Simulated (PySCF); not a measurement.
# LiCd at other levels of theory, part 2 of 3

PySCF 2.14.0; each run moves one setting of the base script, with the edits that it forces. The steps go on from the part before.

## Step 5: NEVPT2 (ROHF)

Run 3 changes step after the SCF: analyze → nevpt2; SCF type: UKS → ROHF; functional: bp86 → none (Hartree–Fock); active space: none → 7 electrons in 6 orbitals.

Contents of input.py:

```python
from pyscf import gto, scf, mcscf, mrpt

mol = gto.M(
    atom='Li 0 0 0; Cd 0 0 2.551',
    basis='sbkjc',
    ecp={'Li': 'sbkjc', 'Cd': 'sbkjc'},
    charge=0,
    spin=1,
    verbose=4,
)
mf = scf.ROHF(mol)
mf.kernel()
mc = mcscf.CASSCF(mf, 6, 7)
mc.kernel()
mc.analyze()
mrpt.NEVPT(mc).kernel()
mf.dip_moment()
print('orbital energies (hartree):', mf.mo_energy[..., max(0, mol.nelec[1]-3):mol.nelec[0]+3].round(4))
```

Launch:

```console
OMP_NUM_THREADS=1 python input.py
```

The program printed:

```text
[... 20 set-up lines left out, the same as in an earlier log ...]
******** <class 'pyscf.scf.rohf.ROHF'> ********
method = ROHF
[... 12 set-up lines left out, the same as in an earlier log ...]
num. doubly occ = 10  num. singly occ = 1
[... 1 set-up line left out, the same as in an earlier log ...]
init E= -138.177235118236

WARN: HOMO 0.133346635763831 >= LUMO 0.133346635763834

cycle= 1 E= -130.757697356769  delta_E= 7.42  |g|= 7.89  |ddm|= 13.9

WARN: HOMO -3.30638538839396 >= LUMO -3.3070033692149

cycle= 2 E= -157.44576455948  delta_E= -26.7  |g|= 7.09  |ddm|= 14.3

WARN: HOMO 0.0398203833375575 >= LUMO -0.890124784702621

cycle= 3 E= -164.808126891915  delta_E= -7.36  |g|= 2.86  |ddm|= 4.49

WARN: HOMO -0.0569828492469568 >= LUMO -0.203225592353199

cycle= 4 E= -165.960595271272  delta_E= -1.15  |g|= 0.931  |ddm|=  3.1
  HOMO = -0.0836864108473119  LUMO = 0.0103188372681497  gap/eV = 2.55801
cycle= 5 E= -166.180434037848  delta_E= -0.22  |g|= 0.0805  |ddm|= 1.56
  HOMO = -0.052025561731841  LUMO = 0.0145237434346019  gap/eV = 1.81090
cycle= 6 E= -166.189812926559  delta_E= -0.00938  |g|= 0.0237  |ddm|= 0.547
  HOMO = -0.0609656826404406  LUMO = 0.017040056143287  gap/eV = 2.12264
cycle= 7 E= -166.191168587419  delta_E= -0.00136  |g|= 0.00959  |ddm|= 0.131
  HOMO = -0.0624366237148681  LUMO = 0.0181692608574476  gap/eV = 2.19340
cycle= 8 E= -166.191520023738  delta_E= -0.000351  |g|= 0.0044  |ddm|= 0.0725
  HOMO = -0.0643182815442334  LUMO = 0.0184294713977789  gap/eV = 2.25168
cycle= 9 E= -166.19162788534  delta_E= -0.000108  |g|= 0.00152  |ddm|= 0.0468
  HOMO = -0.0649166083774073  LUMO = 0.0186885055108922  gap/eV = 2.27501
cycle= 10 E= -166.191652073241  delta_E= -2.42e-05  |g|= 0.00054  |ddm|= 0.0242
  HOMO = -0.0649722058146196  LUMO = 0.0188526456031586  gap/eV = 2.28099
cycle= 11 E= -166.191655888902  delta_E= -3.82e-06  |g|= 0.000117  |ddm|= 0.0115
  HOMO = -0.0649722883534363  LUMO = 0.0188921821636455  gap/eV = 2.28207
cycle= 12 E= -166.191655998249  delta_E= -1.09e-07  |g|= 2.35e-05  |ddm|= 0.00231
  HOMO = -0.0649672330827116  LUMO = 0.0188877207522168  gap/eV = 2.28181
cycle= 13 E= -166.191655998997  delta_E= -7.48e-10  |g|= 3.2e-06  |ddm|= 0.000131
  HOMO = -0.0649692884385908  LUMO = 0.0188878936254392  gap/eV = 2.28187
Extra cycle  E= -166.191655999019  delta_E= -2.15e-11  |g|= 1.84e-06  |ddm|= 1.27e-05
converged SCF energy = -166.191655999019

******** <class 'pyscf.mcscf.mc1step.CASSCF'> ********
CAS (4e+3e, 6o), ncore = 7, nvir = 26
max_cycle_macro = 50
max_cycle_micro = 4
conv_tol = 1e-07
conv_tol_grad = None
orbital rotation max_stepsize = 0.02
orbital rotation threshold for CI restart = 0.01
augmented hessian ah_max_cycle = 30
augmented hessian ah_conv_tol = 1e-12
augmented hessian ah_linear dependence = 1e-14
augmented hessian ah_level shift = 1e-08
augmented hessian ah_start_tol = 2.5
augmented hessian ah_start_cycle = 3
augmented hessian ah_grad_trust_region = 3
kf_trust_region = 3
kf_interval = 4
ci_response_space = 4
ci_grad_trust_region = 3
with_dep4 0
natorb = False
canonicalization = True
sorting_mo_energy = False
ao2mo_level = 2
internal_rotation = False
******** <class 'pyscf.fci.direct_spin1.FCISolver'> ********
max. cycles = 50
conv_tol = 1e-08
davidson only = False
linear dependence = 1e-12
level shift = 0.001
max iter space = 12
nroots = 1
pspace_size = 400
spin = None
CASCI E = -166.193769144191  S^2 = 0.7500000
Set conv_tol_grad to 0.000316228
macro iter   1 ( 21 JK    4 micro), CASSCF E = -166.204136706403  dE = -1.03675622e-02  S^2 = 0.7500000
               |grad[o]|=0.00539  |grad[c]|=0.0158  |ddm|=0.0397  |maxRot[o]|= 0.31
macro iter   2 ( 21 JK    4 micro), CASSCF E = -166.213886269242  dE = -9.74956284e-03  S^2 = 0.7500000
               |grad[o]|=0.0139  |grad[c]|=0.0117  |ddm|=0.0305  |maxRot[o]|=0.312
macro iter   3 ( 15 JK    4 micro), CASSCF E = -166.214744973400  dE = -8.58704158e-04  S^2 = 0.7500000
               |grad[o]|=0.00753  |grad[c]|=0.000996  |ddm|=0.0119  |maxRot[o]|=0.109
macro iter   4 (  5 JK    2 micro), CASSCF E = -166.214745116997  dE = -1.43596708e-07  S^2 = 0.7500000
               |grad[o]|=0.000164  |grad[c]|=2.24e-05  |ddm|=5.79e-05  |maxRot[o]|=0.0011
macro iter   5 (  1 JK    1 micro), CASSCF E = -166.214745116998  dE = -9.37916411e-13  S^2 = 0.7500000
               |grad[o]|=1.7e-05  |grad[c]|=1.05e-06  |ddm|=8.61e-07  |maxRot[o]|=    0
1-step CASSCF converged in   5 macro ( 63 JK  15 micro) steps
CASSCF canonicalization
Density matrix diagonal elements [1.99681525 1.99681524 1.9270631  0.99816265 0.04057188 0.04057188]
CASSCF energy = -166.214745116998
CASCI E = -166.214745116998  E(CI) = -12.5550086794216  S^2 = 0.7500000
Natural occ [1.99681525 1.99681524 1.92740081 0.99782493 0.04057188 0.04057188]
Natural orbital (expansion on meta-Lowdin AOs) in CAS space
               #1        #2        #3        #4        #5
0 Li 2s         -0.00000  -0.00000   0.42561   0.86497  -0.00000
0 Li 3s          0.00000  -0.00000   0.03182   0.04535  -0.00000
0 Li 2px         0.00000   0.00000   0.00000  -0.00000   0.14031
0 Li 2py        -0.00000   0.00000  -0.00000   0.00000  -0.05657
0 Li 2pz        -0.00000  -0.00000   0.20819  -0.11623   0.00000
0 Li 3px         0.00000   0.00000   0.00000  -0.00000   0.07103
0 Li 3py        -0.00000   0.00000   0.00000   0.00000  -0.02864
0 Li 3pz        -0.00000  -0.00000   0.13176  -0.21156   0.00000
1 Cd 4s         -0.00000   0.00000  -0.08750   0.02079  -0.00000
1 Cd 5s         -0.00000  -0.00000   0.77946  -0.30282   0.00000
1 Cd 6s         -0.00000  -0.00000   0.24719  -0.20778  -0.00000
1 Cd 7s         -0.00000   0.00000  -0.22110   0.07976  -0.00000
1 Cd 4px         0.00000   0.00000  -0.00000   0.00000  -0.14409
1 Cd 4py         0.00000  -0.00000   0.00000  -0.00000   0.05809
1 Cd 4pz         0.00000  -0.00000   0.01437   0.04473   0.00000
1 Cd 5px         0.00000   0.00000   0.00000   0.00000   0.73935
1 Cd 5py        -0.00000   0.00000  -0.00000  -0.00000  -0.29808
1 Cd 5pz         0.00000  -0.00000  -0.02009  -0.11505  -0.00000
1 Cd 6px         0.00000  -0.00000  -0.00000   0.00000   0.50513
1 Cd 6py         0.00000  -0.00000   0.00000   0.00000  -0.20365
1 Cd 6pz        -0.00000  -0.00000   0.10222  -0.18269  -0.00000
1 Cd 7px         0.00000   0.00000   0.00000   0.00000   0.10831
1 Cd 7py        -0.00000   0.00000  -0.00000  -0.00000  -0.04366
1 Cd 7pz         0.00000  -0.00000  -0.00368  -0.00067  -0.00000
1 Cd 4dxy       -0.63157   0.65573  -0.00000  -0.00000   0.00000
1 Cd 4dyz        0.00000  -0.00000   0.00000   0.00000  -0.00710
1 Cd 4dz^2      -0.00000   0.00000  -0.12919  -0.03020  -0.00000
1 Cd 4dxz       -0.00000  -0.00000  -0.00000  -0.00000   0.01761
1 Cd 4dx2-y2     0.65573   0.63157   0.00000   0.00000  -0.00000
1 Cd 5dxy       -0.21795   0.22629  -0.00000  -0.00000  -0.00000
1 Cd 5dyz        0.00000  -0.00000   0.00000  -0.00000   0.00089
1 Cd 5dz^2      -0.00000   0.00000  -0.04348  -0.01153   0.00000
1 Cd 5dxz       -0.00000  -0.00000  -0.00000   0.00000  -0.00221
1 Cd 5dx2-y2     0.22629   0.21795   0.00000   0.00000   0.00000
1 Cd 6dxy       -0.18669   0.19384  -0.00000   0.00000  -0.00000
1 Cd 6dyz        0.00000  -0.00000   0.00000  -0.00000   0.01175
1 Cd 6dz^2      -0.00000   0.00000  -0.04788  -0.01374   0.00000
1 Cd 6dxz       -0.00000  -0.00000  -0.00000   0.00000  -0.02914
1 Cd 6dx2-y2     0.19384   0.18669   0.00000  -0.00000   0.00000
               #6
0 Li 2s         -0.00000
0 Li 3s         -0.00000
0 Li 2px         0.05657
0 Li 2py         0.14031
0 Li 2pz         0.00000
0 Li 3px         0.02864
0 Li 3py         0.07103
0 Li 3pz         0.00000
1 Cd 4s         -0.00000
1 Cd 5s          0.00000
1 Cd 6s         -0.00000
1 Cd 7s         -0.00000
1 Cd 4px        -0.05809
1 Cd 4py        -0.14409
1 Cd 4pz         0.00000
1 Cd 5px         0.29808
1 Cd 5py         0.73935
1 Cd 5pz        -0.00000
1 Cd 6px         0.20365
1 Cd 6py         0.50513
1 Cd 6pz        -0.00000
1 Cd 7px         0.04366
1 Cd 7py         0.10831
1 Cd 7pz        -0.00000
1 Cd 4dxy       -0.00000
1 Cd 4dyz        0.01761
1 Cd 4dz^2      -0.00000
1 Cd 4dxz        0.00710
1 Cd 4dx2-y2    -0.00000
1 Cd 5dxy        0.00000
1 Cd 5dyz       -0.00221
1 Cd 5dz^2      -0.00000
1 Cd 5dxz       -0.00089
1 Cd 5dx2-y2     0.00000
1 Cd 6dxy        0.00000
1 Cd 6dyz       -0.02914
1 Cd 6dz^2       0.00000
1 Cd 6dxz       -0.01175
1 Cd 6dx2-y2     0.00000
<mo_coeff-mcscf|mo_coeff-hf>  1      1        0.99998932
<mo_coeff-mcscf|mo_coeff-hf>  2      2        0.99999967
<mo_coeff-mcscf|mo_coeff-hf>  3      3        0.40411685
<mo_coeff-mcscf|mo_coeff-hf>  3      4        0.91470622
<mo_coeff-mcscf|mo_coeff-hf>  4      3        0.91470622
<mo_coeff-mcscf|mo_coeff-hf>  4      4       -0.40411685
<mo_coeff-mcscf|mo_coeff-hf>  5      6        0.99990904
<mo_coeff-mcscf|mo_coeff-hf>  6      7        0.99990904
<mo_coeff-mcscf|mo_coeff-hf>  7      5        0.99291507
<mo_coeff-mcscf|mo_coeff-hf>  8      8        0.99999601
<mo_coeff-mcscf|mo_coeff-hf>  9      9        0.99999601
<mo_coeff-mcscf|mo_coeff-hf>  10     10       0.99269195
<mo_coeff-mcscf|mo_coeff-hf>  11     11       0.99904646
<mo_coeff-mcscf|mo_coeff-hf>  12     12       0.57999783
<mo_coeff-mcscf|mo_coeff-hf>  12     17       0.64356457
<mo_coeff-mcscf|mo_coeff-hf>  12     22       0.48988469
<mo_coeff-mcscf|mo_coeff-hf>  13     13       0.57999783
<mo_coeff-mcscf|mo_coeff-hf>  13     16       0.64356457
<mo_coeff-mcscf|mo_coeff-hf>  13     23       0.48988469
<mo_coeff-mcscf|mo_coeff-hf>  14     14       0.99842584
<mo_coeff-mcscf|mo_coeff-hf>  15     13      -0.76022455
<mo_coeff-mcscf|mo_coeff-hf>  15     16       0.64741199
<mo_coeff-mcscf|mo_coeff-hf>  16     12      -0.76022455
<mo_coeff-mcscf|mo_coeff-hf>  16     17       0.64741198
<mo_coeff-mcscf|mo_coeff-hf>  17     15       0.99912450
<mo_coeff-mcscf|mo_coeff-hf>  18     18       0.99978207
<mo_coeff-mcscf|mo_coeff-hf>  19     20       0.99246235
<mo_coeff-mcscf|mo_coeff-hf>  20     19       0.99246235
<mo_coeff-mcscf|mo_coeff-hf>  21     23       0.87026021
<mo_coeff-mcscf|mo_coeff-hf>  22     22       0.87026021
<mo_coeff-mcscf|mo_coeff-hf>  23     21       0.99988352
<mo_coeff-mcscf|mo_coeff-hf>  24     24       0.99992040
<mo_coeff-mcscf|mo_coeff-hf>  25     25       0.99992049
<mo_coeff-mcscf|mo_coeff-hf>  26     26       0.99999598
<mo_coeff-mcscf|mo_coeff-hf>  27     27       0.99999598
<mo_coeff-mcscf|mo_coeff-hf>  28     29       0.99938863
<mo_coeff-mcscf|mo_coeff-hf>  29     28       0.99938863
<mo_coeff-mcscf|mo_coeff-hf>  30     30       0.99999744
<mo_coeff-mcscf|mo_coeff-hf>  31     31       0.99999229
<mo_coeff-mcscf|mo_coeff-hf>  32     32       0.99999229
<mo_coeff-mcscf|mo_coeff-hf>  33     33       0.99913925
<mo_coeff-mcscf|mo_coeff-hf>  34     34       0.99913925
<mo_coeff-mcscf|mo_coeff-hf>  35     35       0.99999908
<mo_coeff-mcscf|mo_coeff-hf>  36     37       0.99955990
<mo_coeff-mcscf|mo_coeff-hf>  37     36       0.99955990
<mo_coeff-mcscf|mo_coeff-hf>  38     38       0.99999938
<mo_coeff-mcscf|mo_coeff-hf>  39     39       1.00000000
** Largest CI components **
  [alpha occ-orbitals] [beta occ-orbitals]            CI coefficient
  [0 1 2 3]            [0 1 2]                        -0.979125552045
  [0 1 3 4]            [0 1 4]                        -0.126876915218
  [0 1 3 5]            [0 1 5]                        -0.126876914891
 ** Mulliken pop on meta-lowdin orthogonal AOs  **
 ** Mulliken pop  **
pop of  0 Li 2s           1.11537
pop of  0 Li 3s           0.00422
pop of  0 Li 2px          0.00251
pop of  0 Li 2py          0.00251
pop of  0 Li 2pz          0.10466
pop of  0 Li 3px          0.00028
pop of  0 Li 3py          0.00028
pop of  0 Li 3pz          0.07881
pop of  1 Cd 4s           1.74557
pop of  1 Cd 5s           1.36940
pop of  1 Cd 6s           0.16452
pop of  1 Cd 7s           0.27820
pop of  1 Cd 4px          1.83434
pop of  1 Cd 4py          1.83434
pop of  1 Cd 4pz          1.83460
pop of  1 Cd 5px          0.06300
pop of  1 Cd 5py          0.06300
pop of  1 Cd 5pz          0.05116
pop of  1 Cd 6px          0.01266
pop of  1 Cd 6py          0.01266
pop of  1 Cd 6pz          0.05533
pop of  1 Cd 7px          0.12935
pop of  1 Cd 7py          0.12935
pop of  1 Cd 7pz          0.12858
pop of  1 Cd 4dxy         1.65509
pop of  1 Cd 4dyz         1.65685
pop of  1 Cd 4dz^2        1.64930
pop of  1 Cd 4dxz         1.65685
pop of  1 Cd 4dx2-y2      1.65509
pop of  1 Cd 5dxy         0.19710
pop of  1 Cd 5dyz         0.19712
pop of  1 Cd 5dz^2        0.19711
pop of  1 Cd 5dxz         0.19712
pop of  1 Cd 5dx2-y2      0.19710
pop of  1 Cd 6dxy         0.14462
pop of  1 Cd 6dyz         0.14447
pop of  1 Cd 6dz^2        0.14840
pop of  1 Cd 6dxz         0.14447
pop of  1 Cd 6dx2-y2      0.14462
 ** Mulliken atomic charges  **
charge of    0Li =     -0.30863
charge of    1Cd =      0.30863
Mulliken spin population analysis on meta-Lowdin AOs:
 ** Mulliken pop on meta-lowdin orthogonal AOs  **
 ** Mulliken pop  **
pop of  0 Li 2s           0.75995
pop of  0 Li 3s           0.00211
pop of  0 Li 2px          0.00000
pop of  0 Li 2py          0.00000
pop of  0 Li 2pz          0.01272
pop of  0 Li 3px          0.00000
pop of  0 Li 3py          0.00000
pop of  0 Li 3pz          0.04370
pop of  1 Cd 4s           0.00038
pop of  1 Cd 5s           0.08447
pop of  1 Cd 6s           0.04138
pop of  1 Cd 7s           0.00583
pop of  1 Cd 4px          0.00000
pop of  1 Cd 4py          0.00000
pop of  1 Cd 4pz          0.00202
pop of  1 Cd 5px          0.00000
pop of  1 Cd 5py          0.00000
pop of  1 Cd 5pz          0.01329
pop of  1 Cd 6px          0.00000
pop of  1 Cd 6py          0.00000
pop of  1 Cd 6pz          0.03266
pop of  1 Cd 7px          0.00000
pop of  1 Cd 7py          0.00000
pop of  1 Cd 7pz          0.00000
pop of  1 Cd 4dxy         0.00001
pop of  1 Cd 4dyz         0.00000
pop of  1 Cd 4dz^2        0.00109
pop of  1 Cd 4dxz         0.00000
pop of  1 Cd 4dx2-y2      0.00001
pop of  1 Cd 5dxy         0.00000
pop of  1 Cd 5dyz         0.00000
pop of  1 Cd 5dz^2        0.00015
pop of  1 Cd 5dxz         0.00000
pop of  1 Cd 5dx2-y2      0.00000
pop of  1 Cd 6dxy         0.00000
pop of  1 Cd 6dyz         0.00000
pop of  1 Cd 6dz^2        0.00022
pop of  1 Cd 6dxz         0.00000
pop of  1 Cd 6dx2-y2      0.00000
 ** Mulliken atomic charges  **
charge of    0Li =      0.18153
charge of    1Cd =     19.81847
spop of 0 Li 2s         0.75995
spop of 0 Li 3s         0.00211
spop of 0 Li 2px        0.00000
spop of 0 Li 2py        0.00000
spop of 0 Li 2pz        0.01272
spop of 0 Li 3px        0.00000
spop of 0 Li 3py        0.00000
spop of 0 Li 3pz        0.04370
spop of 1 Cd 4s         0.00038
spop of 1 Cd 5s         0.08447
spop of 1 Cd 6s         0.04138
spop of 1 Cd 7s         0.00583
spop of 1 Cd 4px        0.00000
spop of 1 Cd 4py        0.00000
spop of 1 Cd 4pz        0.00202
spop of 1 Cd 5px        0.00000
spop of 1 Cd 5py        0.00000
spop of 1 Cd 5pz        0.01329
spop of 1 Cd 6px        0.00000
spop of 1 Cd 6py        0.00000
spop of 1 Cd 6pz        0.03266
spop of 1 Cd 7px        0.00000
spop of 1 Cd 7py        0.00000
spop of 1 Cd 7pz        0.00000
spop of 1 Cd 4dxy       0.00001
spop of 1 Cd 4dyz       0.00000
spop of 1 Cd 4dz^2      0.00109
spop of 1 Cd 4dxz       0.00000
spop of 1 Cd 4dx2-y2    0.00001
spop of 1 Cd 5dxy       0.00000
spop of 1 Cd 5dyz       0.00000
spop of 1 Cd 5dz^2      0.00015
spop of 1 Cd 5dxz       0.00000
spop of 1 Cd 5dx2-y2    0.00000
spop of 1 Cd 6dxy       0.00000
spop of 1 Cd 6dyz       0.00000
spop of 1 Cd 6dz^2      0.00022
spop of 1 Cd 6dxz       0.00000
spop of 1 Cd 6dx2-y2    0.00000
Mulliken atomic spins:
spin of  0Li =      0.81847
spin of  1Cd =      0.18153

******** <class 'pyscf.mrpt.nevpt2.NEVPT'> ********
NEVPT2 (4e+3e, 6o), ncore = 7, nvir = 26
root = 0
Natural occ [1.99681525 1.99681524 1.92740081 0.99782493 0.04057188 0.04057188]
Natural orbital (expansion on meta-Lowdin AOs) in CAS space
               #1        #2        #3        #4        #5
0 Li 2s         -0.00000  -0.00000   0.42561   0.86497  -0.00000
0 Li 3s          0.00000  -0.00000   0.03182   0.04535  -0.00000
0 Li 2px         0.00000   0.00000   0.00000  -0.00000   0.14031
0 Li 2py        -0.00000   0.00000  -0.00000   0.00000  -0.05657
0 Li 2pz        -0.00000  -0.00000   0.20819  -0.11623   0.00000
0 Li 3px         0.00000   0.00000   0.00000  -0.00000   0.07103
0 Li 3py        -0.00000   0.00000   0.00000   0.00000  -0.02864
0 Li 3pz        -0.00000  -0.00000   0.13176  -0.21156   0.00000
1 Cd 4s         -0.00000   0.00000  -0.08750   0.02079  -0.00000
1 Cd 5s         -0.00000  -0.00000   0.77946  -0.30282   0.00000
1 Cd 6s         -0.00000  -0.00000   0.24719  -0.20778  -0.00000
1 Cd 7s         -0.00000   0.00000  -0.22110   0.07976  -0.00000
1 Cd 4px         0.00000   0.00000  -0.00000   0.00000  -0.14409
1 Cd 4py         0.00000  -0.00000   0.00000  -0.00000   0.05809
1 Cd 4pz         0.00000  -0.00000   0.01437   0.04473   0.00000
1 Cd 5px         0.00000   0.00000   0.00000   0.00000   0.73935
1 Cd 5py        -0.00000   0.00000  -0.00000  -0.00000  -0.29808
1 Cd 5pz         0.00000  -0.00000  -0.02009  -0.11505  -0.00000
1 Cd 6px         0.00000  -0.00000  -0.00000   0.00000   0.50513
1 Cd 6py         0.00000  -0.00000   0.00000   0.00000  -0.20365
1 Cd 6pz        -0.00000  -0.00000   0.10222  -0.18269  -0.00000
1 Cd 7px         0.00000   0.00000   0.00000   0.00000   0.10831
1 Cd 7py        -0.00000   0.00000  -0.00000  -0.00000  -0.04366
1 Cd 7pz         0.00000  -0.00000  -0.00368  -0.00067  -0.00000
1 Cd 4dxy       -0.63157   0.65573  -0.00000  -0.00000   0.00000
1 Cd 4dyz        0.00000  -0.00000   0.00000   0.00000  -0.00710
1 Cd 4dz^2      -0.00000   0.00000  -0.12919  -0.03020  -0.00000
1 Cd 4dxz       -0.00000  -0.00000  -0.00000  -0.00000   0.01761
1 Cd 4dx2-y2     0.65573   0.63157   0.00000   0.00000  -0.00000
1 Cd 5dxy       -0.21795   0.22629  -0.00000  -0.00000  -0.00000
1 Cd 5dyz        0.00000  -0.00000   0.00000  -0.00000   0.00089
1 Cd 5dz^2      -0.00000   0.00000  -0.04348  -0.01153   0.00000
1 Cd 5dxz       -0.00000  -0.00000  -0.00000   0.00000  -0.00221
1 Cd 5dx2-y2     0.22629   0.21795   0.00000   0.00000   0.00000
1 Cd 6dxy       -0.18669   0.19384  -0.00000   0.00000  -0.00000
1 Cd 6dyz        0.00000  -0.00000   0.00000  -0.00000   0.01175
1 Cd 6dz^2      -0.00000   0.00000  -0.04788  -0.01374   0.00000
1 Cd 6dxz       -0.00000  -0.00000  -0.00000   0.00000  -0.02914
1 Cd 6dx2-y2     0.19384   0.18669   0.00000  -0.00000   0.00000
               #6
0 Li 2s         -0.00000
0 Li 3s         -0.00000
0 Li 2px         0.05657
0 Li 2py         0.14031
0 Li 2pz         0.00000
0 Li 3px         0.02864
0 Li 3py         0.07103
0 Li 3pz         0.00000
1 Cd 4s         -0.00000
1 Cd 5s          0.00000
1 Cd 6s         -0.00000
1 Cd 7s         -0.00000
1 Cd 4px        -0.05809
1 Cd 4py        -0.14409
1 Cd 4pz         0.00000
1 Cd 5px         0.29808
1 Cd 5py         0.73935
1 Cd 5pz        -0.00000
1 Cd 6px         0.20365
1 Cd 6py         0.50513
1 Cd 6pz        -0.00000
1 Cd 7px         0.04366
1 Cd 7py         0.10831
1 Cd 7pz        -0.00000
1 Cd 4dxy       -0.00000
1 Cd 4dyz        0.01761
1 Cd 4dz^2      -0.00000
1 Cd 4dxz        0.00710
1 Cd 4dx2-y2    -0.00000
1 Cd 5dxy        0.00000
1 Cd 5dyz       -0.00221
1 Cd 5dz^2      -0.00000
1 Cd 5dxz       -0.00089
1 Cd 5dx2-y2     0.00000
1 Cd 6dxy        0.00000
1 Cd 6dyz       -0.02914
1 Cd 6dz^2       0.00000
1 Cd 6dxz       -0.01175
1 Cd 6dx2-y2     0.00000
<CAS-nat-orb|mo-hf>  8      8        0.99999601
<CAS-nat-orb|mo-hf>  9      9        0.99999601
<CAS-nat-orb|mo-hf>  10     10       0.99249730
<CAS-nat-orb|mo-hf>  11     11       0.99886240
<CAS-nat-orb|mo-hf>  12     12       0.57999783
<CAS-nat-orb|mo-hf>  12     17       0.64356457
<CAS-nat-orb|mo-hf>  12     22       0.48988469
<CAS-nat-orb|mo-hf>  13     13       0.57999783
<CAS-nat-orb|mo-hf>  13     16       0.64356456
<CAS-nat-orb|mo-hf>  13     23       0.48988469
Sr    (-1)',   E = -0.00615630118238
Si    (+1)',   E = -0.00038883835858
Sijrs (0)  ,   E = -0.07986652922401
Sijr  (+1) ,   E = -0.00983613459857
Srsi  (-1) ,   E = -0.06225987232029
Srs   (-2) ,   E = -0.02019260715472
Sij   (+2) ,   E = -0.00044684779472
Sir   (0)' ,   E = -0.01105683193931
Nevpt2 Energy = -0.190203962572569
Dipole moment(X, Y, Z, Debye): -0.00000, -0.00000,  1.14789
orbital energies (hartree): [-0.7407 -0.7407 -0.3137 -0.065   0.0189  0.0189  0.0396]
```

Wall time 2.4 s (1 thread of Intel Xeon Platinum 8559C, shared host).

Outcome: E(SCF) = -166.191656 Eh, 13 cycles, E(CAS) − E(SCF) = -0.02309 Eh, NEVPT2 = -0.19020 Eh, μ = 1.15 D (reversed against the base) (of the SCF density).

Natural occupations of the active orbitals: 2.00, 2.00, 1.93, 1.00, 0.04, 0.04. All lie within 0.1 of a whole number.

(Continued in part 3 of 3.)
